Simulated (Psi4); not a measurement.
# UTPSSh/aug-cc-pVDZ run of SiF3 (trifluorosilyl)

What is the vertical electron affinity of SiF3 (trifluorosilyl) at UTPSSh/aug-cc-pVDZ? 

The results are computed with Psi4 1.11.

### 1 Starting point

The species is SiF3 (4 atoms), meant as a doublet with charge 0. SMILES: `F[Si](F)F`. Geometry: relaxed at PBE0-D4/def2-TZVP.

Bond lengths: F1–Si2 1.581 Å, Si2–F3 1.581 Å, Si2–F4 1.581 Å. Angles: F1–Si2–F3 107.9°, F1–Si2–F4 107.9°, F3–Si2–F4 107.9°.

### 2 Energy and gradient at UTPSSh/aug-cc-pVDZ

Contents of run.py:

```python
import psi4

psi4.set_memory('1600 MB')
psi4.set_num_threads(1)
psi4.core.set_output_file('psi4.out', False)

mol = psi4.geometry("""
0 2
F      1.48315155    -0.95816673     2.17639758
Si    -0.53432006     0.40262505     0.44272504
F     -1.87887910    -1.68610813    -1.21762613
F      0.93004761     2.24164982    -1.40149648
units au
symmetry c1
""")

options = {'basis': 'aug-cc-pVDZ', 'reference': 'uks', 'puream': True, 'e_convergence': 1e-09, 'd_convergence': 1e-08, 'scf_type': 'pk', 'dft_radial_points': 99, 'dft_spherical_points': 590, 'maxiter': 100}
psi4.set_options(options)

result, w = psi4.gradient("tpssh", return_wfn=True)
psi4.oeprop(w, "QUADRUPOLE", "WIBERG_LOWDIN_INDICES", "DIPOLE")
print('gradient / Eh bohr^-1')
print(result.np.round(6))
print(f'energy = {w.energy():.10f} Eh')
```

The run is started by

```bash
$ python run.py
```

psi4.out:

```text
[...]
  Running in c1 symmetry.
[...]
  Nuclear repulsion =  176.798451345898798
[...]
  Multiplicity = 2
[...]
  Nalpha       = 21
  Nbeta        = 20
[...]
    Number of basis functions: 96
[...]
   @UKS iter   1:  -589.03654163046701   -2.99955e-01   6.89960e-03 ADIIS/DIIS
[...]
   @UKS iter  10:  -589.17903822952155   -5.34328e-11   9.11390e-09 DIIS
[...]
   @S^2 Observed:                7.511291969E-01
[...]
    Orbital Energies [Eh]
    ---------------------
    Alpha Occupied:
       1A    -66.150938     2A    -24.657523     3A    -24.657511
       4A    -24.657501     5A     -5.356620     6A     -3.705161
       7A     -3.705161     8A     -3.705076     9A     -1.229426
      10A     -1.202677    11A     -1.202655    12A     -0.587602
      13A     -0.514380    14A     -0.514364    15A     -0.484625
      16A     -0.456580    17A     -0.456574    18A     -0.433131
      19A     -0.433113    20A     -0.416784    21A     -0.267808
    Alpha Virtual:
      22A     -0.002144    23A     -0.002121    24A      0.007759
      25A      0.018613    26A      0.065747    27A      0.065771
[...]
  @UKS Final Energy:  -589.17903822952155
   => Energetics <=
    Nuclear Repulsion Energy =            176.7984513458987976
    One-Electron Energy =               -1170.4260284855390637
    Two-Electron Energy =                 451.8147092154150641
    DFT Exchange-Correlation Energy =     -47.3661703052963503
    Empirical Dispersion Energy =           0.0000000000000000
    VV10 Nonlocal Energy =                  0.0000000000000000
    Total Energy =                       -589.1790382295215522
[...]
  -Total Gradient:
     Atom            X                  Y                   Z
    ------   -----------------  -----------------  -----------------
       1       -0.025503035536     0.017227741719    -0.021238730952
       2        0.027857251446    -0.021023679891    -0.023107815251
       3        0.016367432722     0.026385976729     0.021062893725
       4       -0.018649961393    -0.022634855644     0.023360926196
[...]
 Multipole Moments:
 ------------------------------------------------------------------------------------
     Multipole            Electronic (a.u.)      Nuclear  (a.u.)        Total (a.u.)
 ------------------------------------------------------------------------------------
 L = 1.  Multiply by 2.5417464519 to convert [e a0] to [Debye]
 Dipole X            :          0.0645754           -0.3567990           -0.2922236
 Dipole Y            :         -0.0488533            0.2688580            0.2200047
 Dipole Z            :         -0.0536394            0.2956353            0.2419959
 Magnitude           :                                                    0.4385872
 L = 2.  Multiply by 1.3450342976 to convert [e a0^2] to [Debye ang]
 Quadrupole XX       :        -83.5658695           63.1802156          -20.3856539
 Quadrupole XY       :        -32.3263201           31.6025598           -0.7237603
[...]
```

The script printed:

```text
gradient / Eh bohr^-1
[[-0.025503  0.017228 -0.021239]
 [ 0.027857 -0.021024 -0.023108]
 [ 0.016367  0.026386  0.021063]
 [-0.01865  -0.022635  0.023361]]
energy = -589.1790382295 Eh
```

It took 60 s on 1 thread of Intel Xeon at 2.70GHz, shared host; peak memory 0.91 GiB.

### 3 The singlet anion: the energy at TPSSh/aug-cc-pVDZ

Contents of f3si.json:

```json
{
 "schema_name": "qcschema_input",
 "schema_version": 1,
 "molecule": {
  "schema_name": "qcschema_molecule",
  "schema_version": 2,
  "symbols": ["F", "Si", "F", "F"],
  "geometry": [1.48315155, -0.95816673, 2.17639758, -0.53432006, 0.40262505, 0.44272504, -1.8788791, -1.68610813, -1.21762613, 0.93004761, 2.24164982, -1.40149648],
  "molecular_charge": -1,
  "molecular_multiplicity": 1,
  "fix_symmetry": "c1",
  "fix_com": true,
  "fix_orientation": true
 },
 "driver": "energy",
 "model": {
  "method": "tpssh",
  "basis": "aug-cc-pVDZ"
 },
 "keywords": {
  "puream": true,
  "e_convergence": 1e-09,
  "d_convergence": 1e-08,
  "scf_type": "pk",
  "dft_radial_points": 99,
  "dft_spherical_points": 590
 }
}
```

The run is started by

```bash
$ psi4 --qcschema f3si.json -n 1 --memory 1600MB
```

stdout:

```text
[...]
  Running in c1 symmetry.
[...]
  Nuclear repulsion =  176.798451345898798
[...]
  Multiplicity = 1
[...]
  Nalpha       = 21
  Nbeta        = 21
[...]
    Number of basis functions: 96
[...]
   @RKS iter   1:  -589.01616352199994   -2.79577e-01   7.81429e-03 ADIIS/DIIS
[...]
   @RKS iter  11:  -589.23449612609602   -9.09495e-13   4.05244e-10 DIIS
[...]
    Orbital Energies [Eh]
    ---------------------
    Doubly Occupied:
       1A    -65.859363     2A    -24.423466     3A    -24.423460
       4A    -24.423452     5A     -5.068423     6A     -3.417875
       7A     -3.417875     8A     -3.412052     9A     -0.996814
      10A     -0.971245    11A     -0.971229    12A     -0.352863
      13A     -0.284871    14A     -0.284857    15A     -0.250505
      16A     -0.230512    17A     -0.230505    18A     -0.207631
      19A     -0.207616    20A     -0.193156    21A      0.033121
[...]
  @RKS Final Energy:  -589.23449612609602
   => Energetics <=
    Nuclear Repulsion Energy =            176.7984513458987976
    One-Electron Energy =               -1180.4207511838114897
    Two-Electron Energy =                 461.9669430329969373
    DFT Exchange-Correlation Energy =     -47.5791393211802145
    Empirical Dispersion Energy =           0.0000000000000000
    VV10 Nonlocal Energy =                  0.0000000000000000
    Total Energy =                       -589.2344961260960190
[...]
 Multipole Moments:
 ------------------------------------------------------------------------------------
     Multipole            Electronic (a.u.)      Nuclear  (a.u.)        Total (a.u.)
 ------------------------------------------------------------------------------------
 L = 1.  Multiply by 2.5417464519 to convert [e a0] to [Debye]
 Dipole X            :          3.5823823           -2.6716003            0.9107820
 Dipole Y            :         -2.6997314            2.0131253           -0.6866061
 Dipole Z            :         -2.9684899            2.2136253           -0.7548646
 Magnitude           :                                                    1.3677618
[...]
```

The result, in JSON:

```text
{
 "driver": "energy",
 "model": {
  "method": "tpssh",
  "basis": "aug-cc-pVDZ"
 },
 "success": true,
 "return_result": -589.234496126096,
 "properties": {
  "calcinfo_nbasis": 96,
  "calcinfo_nmo": 96,
  "calcinfo_nalpha": 21,
  "calcinfo_nbeta": 21,
  "calcinfo_natom": 4,
  "nuclear_repulsion_energy": 176.7984513458988,
  "return_energy": -589.234496126096,
  "scf_one_electron_energy": -1180.4207511838115,
  "scf_two_electron_energy": 461.96694303299694,
  "scf_xc_energy": -47.579139321180214,
  "scf_dipole_moment": [0.9107819559186243, -0.6866060976557535, -0.7548646104980756],
  "scf_total_energy": -589.234496126096,
  "scf_iterations": 11
 }
}
```

Run time: 31 s. Hardware: 1 thread of Intel Xeon at 2.70GHz, shared host; peak memory 0.91 GiB.

### 4 What came out

Level: UTPSSh/aug-cc-pVDZ.

| quantity | value |
| --- | --- |
| doublet SiF3: total energy | -589.17904 Eh |
| doublet SiF3: dipole moment | 1.11 D |
| doublet SiF3: HOMO energy (highest over α and β) | -7.29 eV |
| doublet SiF3: LUMO energy (lowest over α and β) | -4.30 eV |
| doublet SiF3: ⟨S²⟩ | 0.751 |
| doublet SiF3: largest force on an atom | 2.152 eV/Å |
| singlet anion: total energy | -589.23450 Eh |
| singlet anion: HOMO energy | 0.90 eV |
| singlet anion: LUMO energy | 3.92 eV |
| singlet anion: HOMO–LUMO gap (to an unbound level, set by the basis) | 3.01 eV |
| vertical electron affinity (to the singlet anion) | 1.509 eV |

In words: At fixed nuclei the extra electron is bound by 1.51 eV (146 kJ/mol). The largest force (doublet SiF3) is 2.15 eV/Å: the shape isn't a stationary point for this species at this level. The HOMO (singlet anion) lies at positive energy, 0.90 eV; only total energies tell whether the electron is bound.
